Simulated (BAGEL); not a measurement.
# HF/def2-SVP (density fitting with cc-pvqz-jkfit) run of CH5AlO2 (SMILES C[Al](O)O)

Aim: the vertical ionisation energy of CH5AlO2 at HF/def2-SVP (density fitting with cc-pvqz-jkfit), from 2 runs. 

The results are computed with BAGEL 1.2.2.

1 further run of the same task is left out (set aside as unsound or not needed).

## 1. The molecule

CH5AlO2: 9 atoms, total charge 0, spin state singlet. SMILES: `C[Al](O)O`. The shape is that of a PBE0-D4/def2-TZVP optimisation. This is one conformer, not always the lowest.

Bond lengths: C1–Al2 1.933 Å, Al2–O3 1.698 Å, Al2–O4 1.698 Å, C1–H5 1.093 Å, C1–H6 1.092 Å, C1–H7 1.094 Å, O3–H8 0.954 Å, O4–H9 0.955 Å. Some angles: C1–Al2–O3 118.6°, C1–Al2–O4 119.1°, O3–Al2–O4 122.3°, Al2–C1–H5 111.1°, Al2–C1–H6 111.7°, Al2–C1–H7 110.8°, Al2–O3–H8 125.6°, Al2–O4–H9 125.4°, H5–C1–H6 108.4°, H5–C1–H7 106.8°.

## 2. A single-point energy at HF/def2-SVP (density fitting with cc-pvqz-jkfit)

Input file input.json:

```json
{ "bagel": [

{
  "title": "molecule",
  "basis": "svp",
  "df_basis": "cc-pvqz-jkfit",
  "angstrom": true,
  "geometry": [
    { "atom": "C", "xyz": [   -0.025110,    1.109820,   -1.034090 ] },
    { "atom": "Al", "xyz": [   -0.001290,   -0.302910,    0.285630 ] },
    { "atom": "O", "xyz": [    0.957740,   -1.672870,   -0.006720 ] },
    { "atom": "O", "xyz": [   -0.933740,   -0.131550,    1.694140 ] },
    { "atom": "H", "xyz": [   -0.226970,    0.712350,   -2.032300 ] },
    { "atom": "H", "xyz": [   -0.780650,    1.863510,   -0.803740 ] },
    { "atom": "H", "xyz": [    0.945840,    1.611200,   -1.084700 ] },
    { "atom": "H", "xyz": [    1.048330,   -2.422320,    0.577320 ] },
    { "atom": "H", "xyz": [   -0.984140,   -0.767250,    2.404460 ] }
  ]
},
{ "title": "hf" },
{ "title": "print", "file": "orbitals.molden", "orbitals": true }

]}
```

Command:

```
$ BAGEL_NUM_THREADS=1 BAGEL input.json > input.out
```

Log:

```text
* using 1 threads per process

  ===============================================================
  ===============================================================

  *** Geometry ***

  { "atom" : "C", "xyz" : [     -0.047451,      2.097256,     -1.954147 ] },
  { "atom" : "Al", "xyz" : [     -0.002438,     -0.572417,      0.539762 ] },
  { "atom" : "O", "xyz" : [      1.809866,     -3.161266,     -0.012699 ] },
  { "atom" : "O", "xyz" : [     -1.764513,     -0.248593,      3.201461 ] },
  { "atom" : "H", "xyz" : [     -0.428911,      1.346146,     -3.840490 ] },
  { "atom" : "H", "xyz" : [     -1.475215,      3.521524,     -1.518848 ] },
  { "atom" : "H", "xyz" : [      1.787379,      3.044727,     -2.049786 ] },
  { "atom" : "H", "xyz" : [      1.981057,     -4.577521,      1.090977 ] },
  { "atom" : "H", "xyz" : [     -1.859755,     -1.449892,      4.543771 ] },

  Number of auxiliary basis functions:      721

  Since a DF basis is specified, we compute 2- and 3-index integrals:
    o Being stored without compression. Storage requirement is 0.042 GB

  Number of basis functions:       85
  Number of electrons      :       40

    * METHOD: MOLECULE                             0.81

  *** RHF ***

  === Nuclear Repulsion ===
   158.3329310517

      * DIIS with orbital gradients will be used.

  === RHF iteration (svp) ===
      0       -431.97928649          0.02584571           0.11
      1       -432.19604636          0.01638356           0.09
      2       -432.31838969          0.00144648           0.09
      3       -432.31968380          0.00052615           0.09
      4       -432.31983495          0.00007084           0.10
      5       -432.31984077          0.00001704           0.09
      6       -432.31984119          0.00000405           0.11
      7       -432.31984121          0.00000109           0.10
      8       -432.31984121          0.00000038           0.10
      9       -432.31984121          0.00000013           0.10
     10       -432.31984121          0.00000003           0.09
     11       -432.31984121          0.00000001           0.10
     12       -432.31984121          0.00000000           0.10
    * SCF iteration converged.

    * Permanent dipole moment:
           (   -0.024610,     0.619552,    -0.577472) a.u.

    * METHOD: HF                                   1.61

    * METHOD: PRINT                                0.01

  ===============================================================
```

It took 4.8 s on 1 thread of Intel Xeon 6975P-C (Granite Rapids), shared host; peak memory 0.15 GiB.

## 3. The doublet cation, same level

Input file job.json:

```json
{ "bagel": [

{
  "title": "molecule",
  "basis": "svp",
  "df_basis": "cc-pvqz-jkfit",
  "angstrom": true,
  "geometry": [
    { "atom": "C", "xyz": [      -0.025110,       1.109820,      -1.034090 ] },
    { "atom": "Al", "xyz": [      -0.001290,      -0.302910,       0.285630 ] },
    { "atom": "O", "xyz": [       0.957740,      -1.672870,      -0.006720 ] },
    { "atom": "O", "xyz": [      -0.933740,      -0.131550,       1.694140 ] },
    { "atom": "H", "xyz": [      -0.226970,       0.712350,      -2.032300 ] },
    { "atom": "H", "xyz": [      -0.780650,       1.863510,      -0.803740 ] },
    { "atom": "H", "xyz": [       0.945840,       1.611200,      -1.084700 ] },
    { "atom": "H", "xyz": [       1.048330,      -2.422320,       0.577320 ] },
    { "atom": "H", "xyz": [      -0.984140,      -0.767250,       2.404460 ] }
  ]
},

{
  "title": "uhf",
  "charge": 1,
  "nopen": 1
},

{
  "title": "print",
  "file": "orbitals.molden",
  "orbitals": true
}

]}
```

Command:

```
$ BAGEL_NUM_THREADS=1 BAGEL job.json > job.out
```

Log:

```text
* using 1 threads per process

  ===============================================================
  ===============================================================

  *** Geometry ***

  { "atom" : "C", "xyz" : [     -0.047451,      2.097256,     -1.954147 ] },
  { "atom" : "Al", "xyz" : [     -0.002438,     -0.572417,      0.539762 ] },
  { "atom" : "O", "xyz" : [      1.809866,     -3.161266,     -0.012699 ] },
  { "atom" : "O", "xyz" : [     -1.764513,     -0.248593,      3.201461 ] },
  { "atom" : "H", "xyz" : [     -0.428911,      1.346146,     -3.840490 ] },
  { "atom" : "H", "xyz" : [     -1.475215,      3.521524,     -1.518848 ] },
  { "atom" : "H", "xyz" : [      1.787379,      3.044727,     -2.049786 ] },
  { "atom" : "H", "xyz" : [      1.981057,     -4.577521,      1.090977 ] },
  { "atom" : "H", "xyz" : [     -1.859755,     -1.449892,      4.543771 ] },

  Number of auxiliary basis functions:      721

  Since a DF basis is specified, we compute 2- and 3-index integrals:
    o Being stored without compression. Storage requirement is 0.042 GB

  Number of basis functions:       85
  Number of electrons      :       40

    * METHOD: MOLECULE                             0.61

  *** Open-shell HF ***

  === Nuclear Repulsion ===
   158.3329310517

      * DIIS with orbital gradients will be used.

  === UHF iteration (svp) ===
      0       -431.63886654          0.04688524           0.20
      1       -431.82530265          0.03259339           0.26
      2       -431.89582906          0.02140894           0.29
      3       -431.94943177          0.00114209           0.25
      4       -431.95007113          0.00032695           0.23
      5       -431.95014870          0.00012553           0.23
      6       -431.95016650          0.00004109           0.24
      7       -431.95016980          0.00001446           0.27
      8       -431.95017032          0.00000758           0.25
      9       -431.95017052          0.00000327           0.27
     10       -431.95017058          0.00000124           0.26
     11       -431.95017059          0.00000054           0.28
     12       -431.95017059          0.00000030           0.28
     13       -431.95017059          0.00000018           0.28
     14       -431.95017059          0.00000010           0.28
     15       -431.95017059          0.00000006           0.26
     16       -431.95017059          0.00000003           0.26
     17       -431.95017059          0.00000001           0.26
     18       -431.95017059          0.00000001           0.25
    * SCF iteration converged.

    * S^2 (UHF) is 0.7555

    * Permanent dipole moment:
           (    0.007059,    -1.144015,     1.069446) a.u.

    * METHOD: UHF                                  5.18

    * METHOD: PRINT                                0.01

  ===============================================================
```

Run time: 8.1 s. Hardware: 1 thread of Intel Xeon 6975P-C (Granite Rapids), shared host; peak memory 0.15 GiB.

## 4. What came out

At HF/def2-SVP (density fitting with cc-pvqz-jkfit):

| quantity | value |
| --- | --- |
| singlet CH5AlO2: total energy | -432.31984 Eh |
| singlet CH5AlO2: dipole moment | 2.15 D |
| singlet CH5AlO2: HOMO energy | -11.72 eV |
| singlet CH5AlO2: LUMO energy | 2.91 eV |
| singlet CH5AlO2: HOMO–LUMO gap | 14.63 eV |
| doublet cation: total energy | -431.95017 Eh |
| doublet cation: ⟨S²⟩ | 0.755 |
| vertical ionisation energy (to the doublet cation) | 10.059 eV |

What this shows: Removing an electron at fixed nuclei costs 10.06 eV (971 kJ/mol). The negative HOMO energy of the first species, 11.72 eV, lies 1.66 eV above that difference.
